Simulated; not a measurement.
# LuRh2Si2 (ThCr2Si2 type): response to moved atoms and strain

How does LuRh2Si2 (ThCr2Si2 type) push back when it is distorted? Each run changes the relaxed cell in one way.

Method: DFT r²SCAN, scalar-relativistic, plane waves, PAW.

1 further run of the same task is left out (it didn't finish).

### Step 1. The system as given

The structure is tetragonal, space group I4/mmm (No. 139). Conventional cell: a = 4.007 Å, b = 4.007 Å, c = 9.851 Å, α = 90.00°, β = 90.00°, γ = 90.00°. Around Lu (site symmetry 4/mmm) lie 8 Si at 3.07 Å and 8 Rh at 3.17 Å. Rh (site symmetry -4m2) is surrounded by 4 Si at 2.37 Å. Si (site symmetry 4mm) is surrounded by 4 Rh at 2.37 Å and 1 Si at 2.38 Å and 4 Lu at 3.07 Å.

As a file:

```
CELL_PARAMETERS angstrom
-2.00359 2.00359 4.92564
2.00359 -2.00359 4.92564
2.00359 2.00359 -4.92564
ATOMIC_POSITIONS crystal
Lu 0.00000 0.00000 0.00000
Rh 0.75000 0.25000 0.50000
Rh 0.25000 0.75000 0.50000
Si 0.37932 0.37932 0.00000
Si 0.62068 0.62068 0.00000
```

This cell comes from an earlier session at r²SCAN: 15.819 Å³/atom at -0.01 GPa, on a 10×10×10 mesh.

The changes: atom 4 (Si) moved 0.02 Å along y; strain e3 = -0.02, atoms carried along; all atoms moved at random (σ = 0.15 Å), cell strained at random (1 %).

### Step 2. Atom 4 (Si) moved 0.02 Å along y

input.yaml

```yaml
crystal:
  lattice:
    - [-2.003593609, 2.003593609, 4.9256358911]
    - [2.003593609, -2.003593609, 4.9256358911]
    - [2.003593609, 2.003593609, -4.9256358911]
  atoms:
    - { symbol: Lu, position: [0.0, 0.0, 0.0] }
    - { symbol: Rh, position: [0.75, 0.25, 0.5] }
    - { symbol: Rh, position: [0.25, 0.75, 0.5] }
    - { symbol: Si, position: [0.3843155981, 0.379324566, 0.0049910321] }
    - { symbol: Si, position: [0.620675434, 0.620675434, 0.0] }
basis:
  ecutwfc: 500
  ecutrho_ratio: 4
kpoints:
  mp_grid: { grid: [10, 10, 10] }
hamiltonian:
  xc: r2scan
scf:
  occupations: { method: gaussian, width: 0.05 }
output:
  forces: true
  stress: true
  eigenvalues: true
  write_density: true
  write_potential: true
  elf: true
  volumetric_format: npy
```

The run is started by

```sh
dft run input.yaml --threads 4 --pin off --max-ram 7168MiB --backend cpu --events-out ev --progress --plain --runs-dir out
```

Standard output (excerpt; [...] marks lines left out):

```text
Warning: RAYON_NUM_THREADS=4 ignored (pool sized by the plan → 4); use --threads N
[...]
Pseudopotentials: kind: paw
Pseudopotential: Lu, paw, valence charge 25, recommended cutoff 500 eV (meta_gga), Lu.paw
Pseudopotential: Rh, paw, valence charge 17, recommended cutoff 500 eV (meta_gga), Rh.paw
Pseudopotential: Si, paw, valence charge 4, recommended cutoff 500 eV (meta_gga), Si.paw
Functional definition: r2SCAN
[...]
Crystal: 5 atoms, lattice volume = 79.094 Å³
Basis set: ecut = 500 eV, 2065 PW (Γ), exchange–correlation on 180×180×180 points (64 copies of the dense FFT grid, shifted against one another)
Bands: 41, of which v1, the nominal top of the filled ones, is band 34 counted from 1 (33 counted from 0)
Symmetry: 2 space group operations
Space group: Cm (ITA 8), of the structure as read, at distance tolerance 4.3e-5 Å
k-points: 282 of 1000 (time reversal used)
[...]
SCF iter   1: F=—  HF=-28858.124568 eV  |F-HF|=—  |Δ(HF+E_count)|=         —  Δρ=9.95e-3  dr2=8.13e-2  dr2_τ=6.87e-2  ethr=1.77e-3  ⟨swp⟩=6.5  Hψ=52130  notcnv=0  defer=9
[...]
SCF iter  11: F=-28858.138227 eV  HF=-28858.138227 eV  |F-HF|=7.58e-9  |Δ(HF+E_count)|=  9.24e-10  Δρ=2.15e-6  dr2=4.29e-9  dr2_τ=5.26e-11  ethr=1.49e-10  ⟨swp⟩=9.1  Hψ=81139  notcnv=0
[...]
SCF converged after 11 iterations
Free energy (F): -28858.138227 eV
[...]
E sigma→0 (E₀):  -28858.136718 eV
Entropy (-TS):   -0.003018 eV (-0.604 meV/atom)
Fermi energy:    16.756291 eV
[...]
--- Forces (eV/Å), atoms counted from 1 ---
  atom   1  Lu     0.00000000     0.04290358     0.00073417
  atom   2  Rh     0.00000000     0.14998415    -0.00463326
  atom   3  Rh    -0.00000000     0.01630568     0.00050739
  atom   4  Si     0.00000000    -0.21705026     0.00016694
  atom   5  Si    -0.00000000     0.00785664     0.00322465
[...]
--- Stress (GPa, compression-positive) ---
       -0.012475      -0.000000       0.000000
       -0.000000       0.004195      -0.291826
        0.000000      -0.291826       0.025739
  P = ⅓ Tr σ = 0.0058 GPa (0.058 kbar)
--- Band table (eV; the first three rows and the last of 282) ---
[...]
```

Run time: 28 s. Hardware: 4 threads of AMD EPYC 9R45 (Zen 5), shared host; peak memory 1.4 GiB.

This gives: volume 15.819 Å³/atom, pressure 0.01 GPa, metallic.

Forces on the atoms, as numbers:

```csv
atom,x (eV/Å),y (eV/Å),z (eV/Å)
Lu1,0.000,0.043,0.001
Rh2,0.000,0.150,-0.005
Rh3,0.000,0.016,0.001
Si4,0.000,-0.217,0.000
Si5,0.000,0.008,0.003
```

Axes a, b and c in the maps are those of this run's conventional cell (a, b, c = 10.635, 4.007, 4.007 Å).

Density in a lattice plane of the grid's cell (edges 10.64 and 4.01 Å, at 0.000 of the third edge), which holds Lu and Rh and Si.

Ten even steps from '0' (0.05 e/Å³) to '9' (47.34 e/Å³):
```
200000110000000000000002
000001310000000000000000
000001100000000000000000
000000000000000000000000
000000000000000000110000
000000000000000001310000
220000000000000001100000
930000000000000000000003
```
Columns run along the first of these edges and rows up along the second, over one cell in 24 and 8 even steps from the bottom left corner. Atoms in the plane (fractional): Lu at (0.00, 0.00), Rh at (0.75, 0.25), Rh at (0.25, 0.75), Si at (0.62, 0.63), Si at (0.38, 0.38).

ELF in the same plane.

Ten even steps from '0' (0.06) to '9' (0.86):
```
971125874232246765310069
301238883355575235310014
013248854767882525312200
123223247328982374232232
000221352528876745884231
341001353357555338883210
996001356764223247852117
895011233342124333211059
```
Columns run along the first of these edges and rows up along the second, over one cell in 24 and 8 even steps from the bottom left corner. Atoms in the plane (fractional): Lu at (0.00, 0.00), Rh at (0.75, 0.25), Rh at (0.25, 0.75), Si at (0.62, 0.63), Si at (0.38, 0.38).

Both are smooth fields of the valence electrons: close to the nuclei they are not physical.

Maxima of ELF outside the ion cores: 0.86 on the Si–Si line, 1.2 Å from Si; 0.68 beside Si, off the lines to its neighbours, 0.9 Å from Si.

### Step 3. Strain e3 = -0.02, atoms carried along

input.yaml

```yaml
crystal:
  lattice:
    - [-2.003593609, 2.003593609, 4.8271231733]
    - [2.003593609, -2.003593609, 4.8271231733]
    - [2.003593609, 2.003593609, -4.8271231733]
  atoms:
    - { symbol: Lu, position: [0.0, 0.0, 0.0] }
    - { symbol: Rh, position: [0.75, 0.25, 0.5] }
    - { symbol: Rh, position: [0.25, 0.75, 0.5] }
    - { symbol: Si, position: [0.379324566, 0.379324566, 0.0] }
    - { symbol: Si, position: [0.620675434, 0.620675434, 0.0] }
basis:
  ecutwfc: 500
  ecutrho_ratio: 4
kpoints:
  mp_grid: { grid: [10, 10, 10] }
hamiltonian:
  xc: r2scan
scf:
  occupations: { method: gaussian, width: 0.05 }
output:
  forces: true
  stress: true
  eigenvalues: true
```

The run is started by

```sh
dft run input.yaml --threads 4 --pin off --max-ram 7168MiB --backend cpu --events-out ev --progress --plain --runs-dir out
```

Standard output (excerpt; [...] marks lines left out):

```text
Warning: RAYON_NUM_THREADS=4 ignored (pool sized by the plan → 4); use --threads N
[...]
[... 5 set-up lines as earlier in the session ...]
[...]
Crystal: 5 atoms, lattice volume = 77.512 Å³
Basis set: ecut = 500 eV, 1977 PW (Γ), exchange–correlation on 180×180×180 points (64 copies of the dense FFT grid, shifted against one another)
Bands: 41, of which v1, the nominal top of the filled ones, is band 34 counted from 1 (33 counted from 0)
Symmetry: 16 space group operations
Space group: I4/mmm (ITA 139), of the structure as read, at distance tolerance 4.3e-5 Å
k-points: 102 of 1000
[...]
SCF iter   9: F=-28858.109695 eV  HF=-28858.109695 eV  |F-HF|=4.45e-8  |Δ(HF+E_count)|=   2.04e-7  Δρ=6.26e-6  dr2=3.52e-8  dr2_τ=1.75e-9  ethr=1.49e-10  ⟨swp⟩=12.3  Hψ=25790  notcnv=0
[...]
SCF converged after 9 iterations
Free energy (F): -28858.109695 eV
[...]
E sigma→0 (E₀):  -28858.107981 eV
Entropy (-TS):   -0.003428 eV (-0.686 meV/atom)
Fermi energy:    17.173525 eV
[...]
--- Forces (eV/Å), atoms counted from 1 ---
  atom   1  Lu     0.00000000     0.00000000     0.00000000
  atom   2  Rh     0.00000000     0.00000000    -0.00000000
  atom   3  Rh    -0.00000000     0.00000000     0.00000000
  atom   4  Si     0.00000000    -0.00000000     0.02965445
  atom   5  Si    -0.00000000    -0.00000000    -0.02965445
[...]
--- Stress (GPa, compression-positive) ---
        2.469362       0.000000       0.000000
        0.000000       2.469362      -0.000000
        0.000000      -0.000000       6.304900
  P = ⅓ Tr σ = 3.7479 GPa (37.479 kbar)
--- Band table (eV; the first three rows and the last of 102) ---
[...]
```

Wall time 4.4 s (4 threads of AMD EPYC 9R45 (Zen 5), shared host); peak memory 1.1 GiB.

This gives: volume 15.502 Å³/atom, pressure 3.75 GPa, a metal on this mesh.

Forces on the atoms, as numbers:

```csv
atom,x (eV/Å),y (eV/Å),z (eV/Å)
Si4,0.000,0.000,0.030
Si5,0.000,0.000,-0.030
```

### Step 4. All atoms moved at random (σ = 0.15 Å), cell strained at random (1 %)

input.yaml

```yaml
crystal:
  lattice:
    - [-2.0410123992, 2.0051362675, 4.987157775]
    - [1.9478820512, -1.9917153212, 4.943816063]
    - [2.0727099451, 2.0234128671, -4.9816985566]
  atoms:
    - { symbol: Lu, position: [0.0147470149, -0.023288622, 0.0185124634] }
    - { symbol: Rh, position: [0.732600529, 0.2406981649, 0.4409202198] }
    - { symbol: Rh, position: [0.2718065615, 0.7379543313, 0.46849987] }
    - { symbol: Si, position: [0.3991009326, 0.3988552156, 0.0263832138] }
    - { symbol: Si, position: [0.581744962, 0.6457809101, 0.045684233] }
basis:
  ecutwfc: 500
  ecutrho_ratio: 4
kpoints:
  mp_grid: { grid: [10, 10, 10] }
hamiltonian:
  xc: r2scan
scf:
  occupations: { method: gaussian, width: 0.05 }
output:
  forces: true
  stress: true
  eigenvalues: true
```

The run is started by

```sh
dft run input.yaml --threads 4 --pin off --max-ram 7168MiB --backend cpu --events-out ev --progress --plain --runs-dir out
```

Standard output (excerpt; [...] marks lines left out):

```text
Warning: RAYON_NUM_THREADS=4 ignored (pool sized by the plan → 4); use --threads N
[...]
[... 5 set-up lines as earlier in the session ...]
[...]
Crystal: 5 atoms, lattice volume = 80.414 Å³
Basis set: ecut = 500 eV, 2077 PW (Γ), FFT grids on a1+a3, a2+a3, −a2, exchange–correlation on 120×120×180 points (64 copies of the dense FFT grid, shifted against one another)
Bands: 41, of which v1, the nominal top of the filled ones, is band 34 counted from 1 (33 counted from 0)
Symmetry: 1 space group operations
Space group: P1 (ITA 1), of the structure as read, at distance tolerance 4.3e-5 Å
k-points: 504 of 1000 (time reversal used)
[...]
SCF iter  10: F=-28855.811421 eV  HF=-28855.811421 eV  |F-HF|=1.32e-8  |Δ(HF+E_count)|=   2.09e-7  Δρ=6.47e-6  dr2=3.55e-8  dr2_τ=1.94e-9  ethr=1.49e-10  ⟨swp⟩=11.8  Hψ=115050  notcnv=0
[...]
SCF converged after 10 iterations
Free energy (F): -28855.811421 eV
[...]
E sigma→0 (E₀):  -28855.810090 eV
Entropy (-TS):   -0.002662 eV (-0.532 meV/atom)
Fermi energy:    16.026055 eV
[...]
--- Forces (eV/Å), atoms counted from 1 ---
  atom   1  Lu     1.06546479    -0.82166108     0.67803584
  atom   2  Rh     0.12263749     3.00133249    -2.03421878
  atom   3  Rh     2.41281271    -0.96213837    -2.61258552
  atom   4  Si    -2.36351219    -1.56346127    -2.98045080
  atom   5  Si    -1.23737582     0.34594450     6.94895723
[...]
--- Stress (GPa, compression-positive) ---
        3.718063      -3.553085      -0.959824
       -3.553085       2.322190      -5.074917
       -0.959824      -5.074917      14.660680
  P = ⅓ Tr σ = 6.9003 GPa (69.003 kbar)
--- Band table (eV; the first three rows and the last of 504) ---
[...]
```

Wall time 28 s (4 threads of AMD EPYC 9R45 (Zen 5), shared host); peak memory 1.7 GiB.

Read off: volume 16.083 Å³/atom, pressure 6.90 GPa, a metal on this mesh.

Forces on the atoms, as numbers:

```csv
atom,x (eV/Å),y (eV/Å),z (eV/Å)
Lu1,1.065,-0.822,0.678
Rh2,0.123,3.001,-2.034
Rh3,2.413,-0.962,-2.613
Si4,-2.364,-1.563,-2.980
Si5,-1.237,0.346,6.949
```

### Step 5. Results

| change | change of free energy (meV/atom) | largest force (eV/Å) | largest change of stress (GPa) |
| --- | --- | --- | --- |
| atom 4 (Si) moved 0.02 Å along y | 0.43 | 0.217 | 0.29 |
| strain e3 = -0.02, atoms carried along | 6.14 | 0.030 | 6.29 |
| all atoms moved at random (σ = 0.15 Å), cell strained at random (1 %) | 465.80 | 7.067 | 14.65 |

Moving atom 4 by 0.02 Å meets a restoring force of 0.217 eV/Å along the move, a force constant of about 10.9 eV/Å². The strain e3 = -0.02 changes that stress component by +6.29 GPa (compression positive), a ratio of 315 GPa; that is a secant over a finite strain with the atoms carried along, not the elastic constant. No change lowers the energy by more than 0.5 meV/atom; other distortions weren't tried. Spin–orbit coupling is left out, though the cell holds Lu; it splits the 4f levels.
